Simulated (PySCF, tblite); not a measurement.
# C₇H₁₁AsO: geometry, infrared bands and NMR shifts

Aim: predict the infrared bands and NMR shifts of C₇H₁₁AsO (`O=C1C[As](CC2CC2)C1`).

The runs use tblite 0.8.0 and PySCF 2.14.0, with density-fitted response routines of our own; the level of theory stands in each step. All values are computed, except where a source is named. Atoms are numbered from 0 throughout.

## 1. The starting structure

20 atoms, charge 0, multiplicity 1; geometry from: force field or distance geometry start.

Bonds of the start (Å): O0–C1 1.22, C1–C2 1.48, C2–As3 1.97, As3–C4 1.96, C4–C5 1.49, C5–C6 1.51, C6–C7 1.51, As3–C8 1.92, C8–C1 1.47, C7–C5 1.53, C2–H9 1.12, C2–H10 1.11, C4–H11 1.12, C4–H12 1.12, C5–H13 1.12, C6–H14 1.11, C6–H15 1.11, C7–H16 1.13, C7–H17 1.10, C8–H18 1.12, C8–H19 1.11.

## 2. Geometry optimisation with GFN2-xTB

The job: settings as JSON, then the geometry in Å.

```
{"job": {"kind": "relax", "xc": "GFN2-xTB", "basis": "xTB"}, "charge": 0, "multiplicity": 1}
O     -3.199400     0.101100     1.772000
C     -2.747200     0.178300     0.638600
C     -2.600700    -0.828200    -0.442100
As    -0.884700    -0.034400    -0.999300
C      0.516100    -0.838500     0.112600
C      1.612400     0.088900     0.498200
C      2.406000     0.724800    -0.620400
C      3.067400    -0.302000     0.259300
C     -2.094600     1.214700    -0.181700
H     -2.494900    -1.850200     0.014600
H     -3.366600    -0.796800    -1.246900
H      0.035700    -1.243700     1.034800
H      0.875600    -1.731500    -0.455100
H      1.510000     0.644400     1.466700
H      2.165900     0.425600    -1.660100
H      2.639500     1.795900    -0.467000
H      3.240400    -1.317300    -0.196800
H      3.846600     0.096400     0.927600
H     -2.854100     1.641300    -0.890400
H     -1.678500     2.041600     0.432400
```

The run is started by

```
> OMP_NUM_THREADS=1 python probes_run.py task.json out
```

The driver reads the jobs from task.json and runs them one after another.

What it wrote:

```text
step      E/eV     max force
  0    -732.85877    4.198
  1    -733.36190    2.162
  2    -733.53674    1.985
  3    -733.65784    0.701
  4    -733.70050    0.493
  5    -733.74887    0.398
  6    -733.77437    0.366
  7    -733.79434    0.297
  8    -733.80648    0.231
  9    -733.81640    0.226
 10    -733.82553    0.268
 11    -733.83429    0.268
 12    -733.84440    0.305
 13    -733.85707    0.364
 14    -733.87009    0.315
 15    -733.88100    0.270
 16    -733.88892    0.206
 17    -733.89560    0.216
 18    -733.90338    0.255
 19    -733.91269    0.260
 20    -733.92262    0.227
 21    -733.93164    0.210
 22    -733.93870    0.158
 23    -733.94353    0.186
 24    -733.94690    0.144
 25    -733.95005    0.128
 26    -733.95354    0.140
 27    -733.95718    0.155
 28    -733.96037    0.149
 29    -733.96281    0.095
 30    -733.96462    0.092
 31    -733.96610    0.103
 32    -733.96753    0.128
 33    -733.96882    0.093
 34    -733.96991    0.070
 35    -733.97095    0.070
 36    -733.97212    0.099
 37    -733.97346    0.115
 38    -733.97481    0.094
 39    -733.97595    0.076
 40    -733.97693    0.071
 41    -733.97801    0.079
 42    -733.97944    0.094
 43    -733.98133    0.124
 44    -733.98350    0.113
 45    -733.98523    0.086
 46    -733.98647    0.087
 47    -733.98724    0.059
 48    -733.98797    0.052
 49    -733.98835    0.046
 50    -733.98864    0.038
 51    -733.98884    0.037
 52    -733.98903    0.037
 53    -733.98919    0.037
 54    -733.98934    0.034
 55    -733.98950    0.033
 56    -733.98970    0.034
 57    -733.98996    0.042
 58    -733.99029    0.048
 59    -733.99061    0.042
 60    -733.99088    0.035
 61    -733.99112    0.032
 62    -733.99138    0.040
 63    -733.99171    0.047
 64    -733.99211    0.054
 65    -733.99256    0.060
 66    -733.99299    0.055
 67    -733.99337    0.053
 68    -733.99371    0.056
 69    -733.99406    0.054
 70    -733.99447    0.053
 71    -733.99499    0.052
 72    -733.99564    0.076
 73    -733.99648    0.101
 74    -733.99751    0.106
 75    -733.99856    0.076
 76    -733.99930    0.057
 77    -733.99962    0.039
 78    -733.99986    0.045
 79    -734.00001    0.038
 80    -734.00022    0.019
 81    -734.00030    0.018
 82    -734.00039    0.020
 83    -734.00043    0.019
 84    -734.00049    0.019
 85    -734.00055    0.016
 86    -734.00059    0.014
 87    -734.00062    0.017
 88    -734.00068    0.019
 89    -734.00076    0.026
 90    -734.00090    0.034
 91    -734.00105    0.032
 92    -734.00119    0.023
 93    -734.00130    0.024
 94    -734.00142    0.037
 95    -734.00160    0.053
 96    -734.00183    0.053
 97    -734.00205    0.031
 98    -734.00223    0.033
 99    -734.00237    0.040
100    -734.00250    0.038
101    -734.00259    0.030
102    -734.00264    0.013
103    -734.00267    0.010
104    -734.00269    0.017
105    -734.00272    0.017
106    -734.00274    0.013
107    -734.00276    0.012
108    -734.00277    0.008
```

Along the way: (not every step is listed)

```csv
step,energy from step 0 (eV),largest force (eV/Å)
0,0.0000,4.1983
1,-0.5031,2.1619
2,-0.6780,1.9851
3,-0.7991,0.7012
4,-0.8417,0.4925
5,-0.8901,0.3980
6,-0.9156,0.3661
7,-0.9356,0.2973
8,-0.9477,0.2309
17,-1.0368,0.2160
26,-1.0948,0.1398
35,-1.1122,0.0700
44,-1.1247,0.1128
53,-1.1304,0.0368
62,-1.1326,0.0397
71,-1.1362,0.0524
80,-1.1414,0.0187
89,-1.1420,0.0257
98,-1.1435,0.0334
103,-1.1439,0.0101
104,-1.1439,0.0172
105,-1.1439,0.0171
106,-1.1440,0.0135
107,-1.1440,0.0119
108,-1.1440,0.0079
```

Distances of close pairs at the start and the end, largest changes first:

```csv
bond,before (Å),after (Å),change (Å)
As3–C8,1.922,2.006,+0.085
C7–H16,1.126,1.080,-0.047
C5–H13,1.121,1.084,-0.037
C2–H9,1.124,1.089,-0.036
As3–C4,1.961,1.995,+0.035
C2–As3,1.971,2.006,+0.034
C8–H18,1.123,1.090,-0.033
C5–C7,1.525,1.498,-0.028
```

The end geometry stands in the next job.

## 3. Harmonic vibrations with GFN2-xTB

The job: settings as JSON, then the geometry in Å.

```
{"job": {"kind": "ir", "xc": "GFN2-xTB", "basis": "xTB"}, "charge": 0, "multiplicity": 1}
O     -2.435912    -0.262842     1.798086
C     -2.455488     0.020171     0.625689
C     -2.607405    -0.926700    -0.525874
As    -0.960563    -0.031797    -1.239384
C      0.358454    -0.789445     0.052176
C      1.433625     0.217722     0.375962
C      2.376950     0.635238    -0.713950
C      2.870274    -0.203138     0.426736
C     -1.893937     1.251725    -0.011710
H     -2.614990    -1.981539    -0.257193
H     -3.450400    -0.688097    -1.172679
H     -0.154708    -1.110091     0.962116
H      0.809206    -1.671622    -0.413544
H      1.125081     0.982545     1.079613
H      2.258418     0.158557    -1.679660
H      2.693061     1.666135    -0.768190
H      3.104252    -1.239342     0.233946
H      3.518241     0.259200     1.156129
H     -2.629507     1.810092    -0.589910
H     -1.349802     1.913906     0.658605
```

What it wrote:

```text
mode    cm-1     km/mol
  1      19.4      0.18
  2      54.4      1.24
  3     104.1      2.39
  4     108.2      1.16
  5     176.7      0.04
  6     204.6      0.65
  7     322.0      7.51
  8     361.9      5.23
  9     386.5      0.46
 10     469.7      0.46
 11     496.5     14.01
 12     541.2     34.05
 13     610.8     16.32
 14     694.5     42.13
 15     719.7      5.55
 16     757.6      7.54
 17     799.1      6.71
 18     821.4     47.65
 19     859.7      1.10
 20     867.9      3.25
 21     892.7      0.87
 22     926.6      0.16
 23     975.2      9.14
 24    1001.2      4.36
 25    1039.3     40.70
 26    1051.2      3.36
 27    1056.9      8.93
 28    1070.0      1.65
 29    1082.8     13.19
 30    1087.4      0.52
 31    1098.7      0.77
 32    1125.2     77.99
 33    1152.2      0.08
 34    1193.9      0.92
 35    1205.5      3.33
 36    1252.0      0.96
 37    1378.8      2.00
 38    1400.0      5.05
 39    1406.8      0.40
 40    1435.0      0.65
 41    1439.4      1.80
 42    1487.4      1.41
 43    1769.2    537.74
 44    2925.2     35.04
 45    2944.9     12.71
 46    2966.1     10.21
 47    2974.1     29.79
 48    2992.0     24.68
 49    2996.0     20.86
 50    3029.7     23.02
 51    3041.5     36.51
 52    3085.9     21.73
 53    3086.6     13.24
 54    3103.2     57.39
```

The strongest bands and the atoms that carry them (share of the mass-weighted mode):

```csv
cm⁻¹,km/mol,atoms
694,42.1,"C1 40 %, C2 16 %, C8 15 %"
821,47.6,"C4 13 %, H18 10 %, H19 10 %"
1039,40.7,"H10 28 %, H18 26 %, C1 15 %"
1125,78.0,"C1 64 %, C8 12 %, C2 11 %"
1769,537.7,"C1 63 %, O0 35 %"
2925,35.0,H12 90 %
3042,36.5,H14 87 %
3103,57.4,"H16 32 %, H17 31 %, H15 24 %"
```

## 4. Nuclear shieldings: PBE0/pcSseg-1

Settings changed since step 3:

```diff
@@ -1,2 +1,2 @@
-{"job": {"kind": "ir", "xc": "GFN2-xTB", "basis": "xTB"}, "charge": 0, "multiplicity": 1}
+{"job": {"kind": "nmr", "xc": "PBE0", "basis": "pcSseg-1"}, "charge": 0, "multiplicity": 1}
 O     -2.435912    -0.262842     1.798086
```

Method: GIAO PBE0/pcSseg-1 NMR shielding, non-relativistic, gas phase.

What it wrote:

```text
coarse grid: 75968 points
cycle   1  E = -2583.2953120457  dE =  5.849e-01  |g| = 1.081e+00  |ddm| = 4.193e+00
cycle   2  E = -2582.7581567582  dE =  5.372e-01  |g| = 1.886e+00  |ddm| = 3.021e+00
cycle   3  E = -2583.4293271550  dE = -6.712e-01  |g| = 3.943e-01  |ddm| = 2.634e+00
cycle   4  E = -2583.4582727756  dE = -2.895e-02  |g| = 1.085e-01  |ddm| = 3.816e-01
cycle   5  E = -2583.4603210784  dE = -2.048e-03  |g| = 3.386e-02  |ddm| = 1.193e-01
cycle   6  E = -2583.4606539630  dE = -3.329e-04  |g| = 1.055e-02  |ddm| = 5.229e-02
cycle   7  E = -2583.4606811170  dE = -2.715e-05  |g| = 2.800e-03  |ddm| = 1.134e-02
cycle   8  E = -2583.4606828034  dE = -1.686e-06  |g| = 6.643e-04  |ddm| = 3.612e-03
final grid: 161832 points
cycle   9  E = -2583.4607996696  dE =  6.089e-08  |g| = 1.204e-03  |ddm| = 3.212e-03
cycle  10  E = -2583.4607987741  dE =  8.955e-07  |g| = 2.441e-03  |ddm| = 3.102e-03
cycle  11  E = -2583.4607999843  dE = -1.210e-06  |g| = 1.753e-04  |ddm| = 2.025e-03
cycle  12  E = -2583.4607999912  dE = -6.972e-09  |g| = 2.743e-05  |ddm| = 1.718e-04
cycle  13  E = -2583.4607999914  dE = -1.514e-10  |g| = 7.997e-06  |ddm| = 3.942e-05
converged SCF energy = -2583.4607999914

GIAO shielding tensors (ppm)
atom      isotropic    diamagn.    paramagn.     s11        s22        s33       span
  0 O     -184.645     399.953    -584.598   -536.979   -320.598    303.641    840.619
  1 C        2.680     250.962    -248.282    -94.828      3.956     98.912    193.739
  2 C      132.278     257.640    -125.362     81.305    145.543    169.987     88.682
  3 As    1595.967    2875.832   -1279.866   1260.889   1539.405   1987.605    726.716
  4 C      150.423     247.944     -97.521    125.839    149.889    175.541     49.702
  5 C      177.244     244.878     -67.635    150.549    165.276    215.905     65.356
  6 C      179.304     253.149     -73.846    147.028    176.649    214.234     67.206
  7 C      174.960     255.632     -80.672    142.524    174.261    208.095     65.571
  8 C      132.638     252.874    -120.235     79.850    143.753    174.313     94.463
  9 H       28.977      31.350      -2.373     23.890     26.365     36.677     12.786
 10 H       28.576      31.618      -3.042     24.569     25.034     36.126     11.557
 11 H       29.681      32.021      -2.340     23.731     30.213     35.099     11.369
 12 H       30.978      32.708      -1.730     24.876     31.330     36.728     11.852
 13 H       31.069      32.199      -1.130     22.975     30.520     39.713     16.738
 14 H       31.459      31.747      -0.288     26.164     29.638     38.575     12.412
 15 H       31.158      30.810       0.348     25.999     26.177     41.298     15.299
 16 H       31.492      31.569      -0.077     25.488     29.346     39.642     14.154
 17 H       31.031      30.279       0.753     24.927     26.422     41.745     16.818
 18 H       28.482      31.412      -2.929     24.577     25.113     35.756     11.179
 19 H       28.717      31.730      -3.013     23.314     27.606     35.229     11.915
```

Wall time 1.9 min (1 thread of Arm Neoverse N1, shared host); peak memory 1.1 GiB.

Shifts follow as δ = σ(reference) − σ, with reference shieldings (ppm) from runs at the same level and on the same kind of geometry: 1H TMS 31.72, 13C TMS 186.9, 17O H2O 336.1, 75As AsH3 1989. The references are single molecules in the gas phase, so shifts against H2O, NH3, PH3, H3PO4 or CFCl3 are not on the usual liquid scales and can be off by tens of ppm. Shifts against hydride references such as AlH4− lie on their own scale. Atoms listed in one row are averaged.

```
            atoms                                           environment  σ (ppm)  δ (ppm)
               C1                                ketone carbonyl carbon      2.7    184.2
           C2, C8                 sp3 CH2 bonded to As, α to a carbonyl    132.5     54.5
               C4                                  sp3 CH2 bonded to As    150.4     36.5
           C6, C7                            three-membered-ring carbon    177.1      9.8
               C5                            three-membered-ring carbon    177.2      9.7
H9, H10, H18, H19  hydrogen on an sp3 CH2 bonded to As, α to a carbonyl    28.69     3.03
         H11, H12                   hydrogen on an sp3 CH2 bonded to As    30.33     1.39
              H13              hydrogen on a three-membered-ring carbon    31.07     0.65
         H15, H17              hydrogen on a three-membered-ring carbon    31.09     0.62
         H14, H16              hydrogen on a three-membered-ring carbon    31.48     0.24
               O0                                         ketone oxygen   -184.6    520.7
              As3           arsenic bonded to 3 C, in a 4-membered ring     1596      393
```

Charges from the same density, by scheme (e):

```
 atoms  Mulliken    IAO  Hirshfeld  ESP fit
    O0     -0.37  -0.44      -0.26    -0.45
    C1      0.18   0.37       0.13     0.35
C2, C8     -0.26  -0.49      -0.13    -0.18
   As3      0.07   0.51       0.24    -0.15
    C4     -0.27  -0.43      -0.12     0.06
    C5     -0.30  -0.13      -0.04    -0.17
C6, C7     -0.19  -0.30      -0.09    -0.30
```

Mayer bond orders: O0–C1 1.97, C1–C2 0.94, C2–As3 0.94, As3–C4 0.99, C4–C5 1.00, C5–C6 0.94, C6–C7 0.97, As3–C8 0.94, C8–C1 0.94, C7–C5 0.96.

Ring of atoms C1, C2, As3, C8: NICS(0) -9.2, NICS(1) -5.9, NICS(1)zz -7.2 ppm (means of both faces; NICS(1) differs between them: -7.6 and -4.2).

Ring of atoms C5, C6, C7: NICS(0) -44.5, NICS(1) -8.6, NICS(1)zz -21.8 ppm (means of both faces).

In rings of three or four atoms NICS is ruled by the nearby σ bonds, so it says little on aromaticity.

Orbitals, density, ELF and potential are computed afterwards from the orbital file.

Frontier orbitals at PBE0/pcSseg-1, with the share of their density that lies nearest to each atom:

```
orbital  energy (eV)                     lies on
   HOMO        -7.09    O0 59 %; C8 11 %; C2 8 %
   LUMO        -0.20  C1 38 %; O0 25 %; As3 12 %
```

ELF in a plane through or near 5 of the atoms.

Values, 10 rows by 14 columns:
```
0.00 0.00 0.00 0.00 0.00 0.00 0.00 0.00 0.00 0.00 0.00 0.00 0.00 0.00
0.00 0.00 0.00 0.00 0.00 0.00 0.00 0.00 0.02 0.01 0.01 0.00 0.00 0.00
0.00 0.00 0.00 0.02 0.04 0.00 0.00 0.09 0.72 0.24 0.56 0.03 0.00 0.00
0.00 0.00 0.00 0.22 0.48 0.07 0.05 0.09 0.84 0.40 0.72 0.04 0.00 0.00
0.00 0.00 0.08 0.29 0.39 0.68 0.36 0.10 0.55 0.80 0.43 0.07 0.00 0.00
0.00 0.00 0.18 0.59 0.40 0.39 0.87 0.71 0.23 0.67 0.87 0.18 0.01 0.00
0.00 0.00 0.20 0.99 0.93 0.06 0.71 0.57 0.08 0.58 0.78 0.18 0.01 0.00
0.00 0.00 0.14 0.99 0.81 0.08 0.95 0.22 0.01 0.94 1.00 0.39 0.00 0.00
0.00 0.00 0.00 0.00 0.00 0.00 0.09 0.01 0.00 0.11 0.34 0.01 0.00 0.00
0.00 0.00 0.00 0.00 0.00 0.00 0.00 0.00 0.00 0.00 0.00 0.00 0.00 0.00
```
The map spans 12.3 Å across and 9.2 Å up, centred on the molecule. Atoms in the plane (x, y in Å): C4 (-0.3, -0.8), C5 (-1.4, 0.2), C8 (1.8, 1.3), H9 (2.7, -1.9), H16 (-3.0, -1.4).

On the surface of density 0.002 e/bohr³ the electrostatic potential runs from -1.81 V near O0 to 1.09 V near H18.

## 5. What came out

| quantity | value |
| --- | --- |
| strongest single infrared mode (GFN2-xTB) | 1769 cm⁻¹, 538 km/mol |
| zero-point energy (GFN2-xTB) | 100.1 kcal/mol |
| 13C shifts against TMS (PBE0/pcSseg-1, means over atoms taken as alike) | 184.2, 54.5, 36.5, 9.8, 9.7 ppm |
| 1H shifts against TMS (PBE0/pcSseg-1, means over atoms taken as alike) | 3.03, 1.39, 0.65, 0.62, 0.24 ppm |
| 17O shifts against H2O (PBE0/pcSseg-1) | 520.7 ppm |
| 75As shifts against AsH3 (PBE0/pcSseg-1) | 393 ppm |
| surface potential, least and greatest | -1.81 V and 1.09 V |

In words: Over 108 steps the energy fell by 1.144 eV; of the close pairs, As3–C8 changed most, 1.922 to 2.006 Å. No mode is imaginary among the 54: a minimum at this level. The strongest single mode, at 1769 cm⁻¹, moves mainly C1 and O0. GFN2-xTB is a fitted tight-binding method: band positions and strengths are rough. Its intensities can rank the bands wrongly. C1 (ketone carbonyl carbon) lies farthest downfield among carbon, at 184.2 ppm; the double bond to the heteroatom, with no lone-pair donor beside it, deshields it most. H9, H10, H18, H19 (mean) (hydrogen on an sp3 CH2 bonded to As, α to a carbonyl) lies farthest downfield among hydrogen, at 3.03 ppm; α to C=O. At PBE0/pcSseg-1: The widest tensor belongs to O0: span 841 ppm, with a paramagnetic part of -585 ppm. Spin-orbit coupling is left out, which matters for shieldings and couplings at and beside the heavy atoms.
